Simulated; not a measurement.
**H started in the widest void in orthorhombic Pca2_1 HfO2, 97 atoms, charge +1**

Aim: let the atoms about the defect relax, then read the frontier levels by PBEsol and HSE06.

All numbers are computed with an electronic-structure code (PAW, plane waves).

**1. The system as built**

97 atoms (32 Hf, 64 O, 1 H); a = 10.457 Å, b = 10.035 Å, c = 10.083 Å, α = 90.00°, β = 90.00°, γ = 90.00°. All atoms were shaken off their sites by about 0.02 Å along each axis; atoms next to an added one may be pushed further to make room. Defect site 1: (0.503, 0.176, 0.383).

The runs, in order: (2) PBEsol relaxation at the single k point (¼, ¼, ¼), on 1 × NVIDIA GB200 with 8 threads of Arm Neoverse-V2; (3) HSE06 single point at the single k point (¼, ¼, ¼), on 1 × NVIDIA GB200 with 8 threads of Arm Neoverse-V2.

**2. Relaxation of the positions (PBEsol)**

in.yaml reads:

```yaml
crystal:
  lattice:
    - [10.456577, 0.000000, 0.000000]
    - [0.000000, 10.034553, 0.000000]
    - [0.000000, 0.000000, 10.083143]
  atoms:
    - { symbol: Hf, position: [0.018917, 0.132114, 0.120177] }
    - { symbol: Hf, position: [0.013630, 0.134945, 0.625632] }
    - { symbol: Hf, position: [0.019301, 0.634839, 0.124454] }
    - { symbol: Hf, position: [0.015437, 0.632732, 0.620898] }
    - { symbol: Hf, position: [0.515349, 0.137057, 0.125885] }
    - { symbol: Hf, position: [0.513760, 0.135290, 0.624403] }
    - { symbol: Hf, position: [0.515745, 0.633137, 0.120213] }
    - { symbol: Hf, position: [0.514754, 0.632365, 0.624741] }
    - { symbol: Hf, position: [0.480366, 0.364866, 0.377688] }
    - { symbol: Hf, position: [0.484087, 0.365947, 0.871640] }
    - { symbol: Hf, position: [0.484430, 0.864855, 0.372327] }
    - { symbol: Hf, position: [0.483894, 0.868074, 0.876755] }
    - { symbol: Hf, position: [0.984021, 0.368384, 0.370622] }
    - { symbol: Hf, position: [0.983494, 0.365846, 0.875759] }
    - { symbol: Hf, position: [0.983501, 0.864743, 0.372294] }
    - { symbol: Hf, position: [0.981707, 0.868168, 0.871722] }
    - { symbol: Hf, position: [0.262356, 0.365490, 0.124657] }
    - { symbol: Hf, position: [0.266711, 0.364104, 0.623052] }
    - { symbol: Hf, position: [0.265213, 0.864338, 0.122146] }
    - { symbol: Hf, position: [0.265760, 0.863349, 0.625787] }
    - { symbol: Hf, position: [0.763483, 0.366715, 0.125575] }
    - { symbol: Hf, position: [0.765783, 0.366660, 0.623779] }
    - { symbol: Hf, position: [0.762621, 0.862237, 0.124016] }
    - { symbol: Hf, position: [0.766452, 0.862170, 0.622195] }
    - { symbol: Hf, position: [0.230482, 0.135462, 0.370389] }
    - { symbol: Hf, position: [0.230650, 0.134461, 0.872290] }
    - { symbol: Hf, position: [0.231674, 0.637373, 0.372525] }
    - { symbol: Hf, position: [0.234368, 0.633011, 0.873779] }
    - { symbol: Hf, position: [0.731532, 0.128545, 0.374016] }
    - { symbol: Hf, position: [0.732133, 0.130683, 0.873308] }
    - { symbol: Hf, position: [0.732899, 0.632501, 0.373410] }
    - { symbol: Hf, position: [0.734390, 0.638276, 0.873510] }
    - { symbol: O, position: [0.184584, 0.033837, 0.054912] }
    - { symbol: O, position: [0.182934, 0.036481, 0.555267] }
    - { symbol: O, position: [0.187326, 0.537064, 0.053748] }
    - { symbol: O, position: [0.184391, 0.534391, 0.553396] }
    - { symbol: O, position: [0.684083, 0.036524, 0.052460] }
    - { symbol: O, position: [0.683047, 0.035239, 0.560228] }
    - { symbol: O, position: [0.685024, 0.535356, 0.058167] }
    - { symbol: O, position: [0.685131, 0.537061, 0.558608] }
    - { symbol: O, position: [0.316356, 0.463983, 0.306596] }
    - { symbol: O, position: [0.313825, 0.462917, 0.806743] }
    - { symbol: O, position: [0.317628, 0.965452, 0.302548] }
    - { symbol: O, position: [0.316724, 0.967284, 0.806577] }
    - { symbol: O, position: [0.815927, 0.465661, 0.304033] }
    - { symbol: O, position: [0.818035, 0.465990, 0.807682] }
    - { symbol: O, position: [0.814148, 0.968351, 0.305600] }
    - { symbol: O, position: [0.819048, 0.966507, 0.803708] }
    - { symbol: O, position: [0.433057, 0.465705, 0.057773] }
    - { symbol: O, position: [0.435223, 0.465022, 0.554290] }
    - { symbol: O, position: [0.435587, 0.963079, 0.054841] }
    - { symbol: O, position: [0.433360, 0.964895, 0.555889] }
    - { symbol: O, position: [0.932155, 0.464843, 0.053561] }
    - { symbol: O, position: [0.931910, 0.463123, 0.552821] }
    - { symbol: O, position: [0.934563, 0.965851, 0.053726] }
    - { symbol: O, position: [0.934188, 0.960979, 0.552908] }
    - { symbol: O, position: [0.063968, 0.032616, 0.304452] }
    - { symbol: O, position: [0.064477, 0.033059, 0.803625] }
    - { symbol: O, position: [0.065434, 0.537498, 0.306499] }
    - { symbol: O, position: [0.062068, 0.533856, 0.805122] }
    - { symbol: O, position: [0.568596, 0.034060, 0.306458] }
    - { symbol: O, position: [0.565809, 0.038231, 0.802304] }
    - { symbol: O, position: [0.565307, 0.538076, 0.306164] }
    - { symbol: O, position: [0.565957, 0.536185, 0.804450] }
    - { symbol: O, position: [0.384624, 0.235832, 0.249339] }
    - { symbol: O, position: [0.382042, 0.230357, 0.752083] }
    - { symbol: O, position: [0.379945, 0.733011, 0.249111] }
    - { symbol: O, position: [0.383700, 0.730496, 0.749073] }
    - { symbol: O, position: [0.881119, 0.231006, 0.247792] }
    - { symbol: O, position: [0.882194, 0.229673, 0.747738] }
    - { symbol: O, position: [0.883495, 0.731763, 0.248425] }
    - { symbol: O, position: [0.883998, 0.731356, 0.751498] }
    - { symbol: O, position: [0.133463, 0.271142, 0.248348] }
    - { symbol: O, position: [0.136330, 0.268300, 0.747829] }
    - { symbol: O, position: [0.134878, 0.768558, 0.252715] }
    - { symbol: O, position: [0.131456, 0.768978, 0.748068] }
    - { symbol: O, position: [0.631997, 0.271634, 0.245793] }
    - { symbol: O, position: [0.634196, 0.271419, 0.746313] }
    - { symbol: O, position: [0.633308, 0.774120, 0.250663] }
    - { symbol: O, position: [0.633652, 0.769720, 0.748934] }
    - { symbol: O, position: [0.118356, 0.267308, 0.500519] }
    - { symbol: O, position: [0.114972, 0.273019, 0.001316] }
    - { symbol: O, position: [0.115809, 0.769147, 0.498651] }
    - { symbol: O, position: [0.113827, 0.771235, 0.000487] }
    - { symbol: O, position: [0.617721, 0.272379, 0.495157] }
    - { symbol: O, position: [0.616927, 0.270349, 0.002512] }
    - { symbol: O, position: [0.616172, 0.772594, 0.500346] }
    - { symbol: O, position: [0.618072, 0.768221, 0.998320] }
    - { symbol: O, position: [0.369501, 0.228350, 0.497871] }
    - { symbol: O, position: [0.368249, 0.232527, 0.000065] }
    - { symbol: O, position: [0.366696, 0.731119, 0.499928] }
    - { symbol: O, position: [0.366914, 0.727998, 0.995811] }
    - { symbol: O, position: [0.865678, 0.226021, 0.503918] }
    - { symbol: O, position: [0.868898, 0.231905, 0.001934] }
    - { symbol: O, position: [0.867653, 0.728737, 0.499714] }
    - { symbol: O, position: [0.864486, 0.731091, 0.001692] }
    - { symbol: H, position: [0.501255, 0.179666, 0.385981] }
  symmetry: { detect: false }
kpoints:
  mp_grid: { grid: [1, 1, 1], shift: [0.25, 0.25, 0.25] }
hamiltonian:
  xc: pbesol
total_charge: 1
scf:
  occupations: { method: fermi_dirac, width: 0.01 }
relax:
  f_tol: 0.03
  max_steps: 80
  escape_saddle: false
  adjacent_minimum: "off"
output:
  forces: true
  eigenvalues: true
  populations: true
  charged_corrections: { epsilon: 28 }
```

Command:

```
$ dft run in.yaml --threads 8 --pin off --max-ram 118750MiB --runs-dir r --events-out ev --progress --plain --backend cuda --devices 0, --max-vram 170GiB
```

The runs that follow: HSE06 on the final geometry.

**Question.** What will these runs give? Wanted: for each run, top filled to lowest empty.

The runs gave:

| level | time | top filled to lowest empty (eV) |
| --- | --- | --- |
| PBEsol, relaxation | 10 s (GPU) | 4.49 |
| HSE06 | 51 s (GPU) | 6.26 |

```
     quantity                             value
   relaxation  9 recorded steps, 4.53 eV gained
largest shift                      0.97 Å (H97)
```

**Reading.** The relaxation lowers the energy by 4.53 eV; the largest shift is 0.97 Å (H97). A shift this large means that the defect left the place where it started, so the values belong to the end structure, not to the one named. At the same k points, PBEsol gives a spacing 1.77 eV smaller than the 6.26 eV of HSE06. In a defect cell this spacing can involve defect levels, so it need not be the gap.
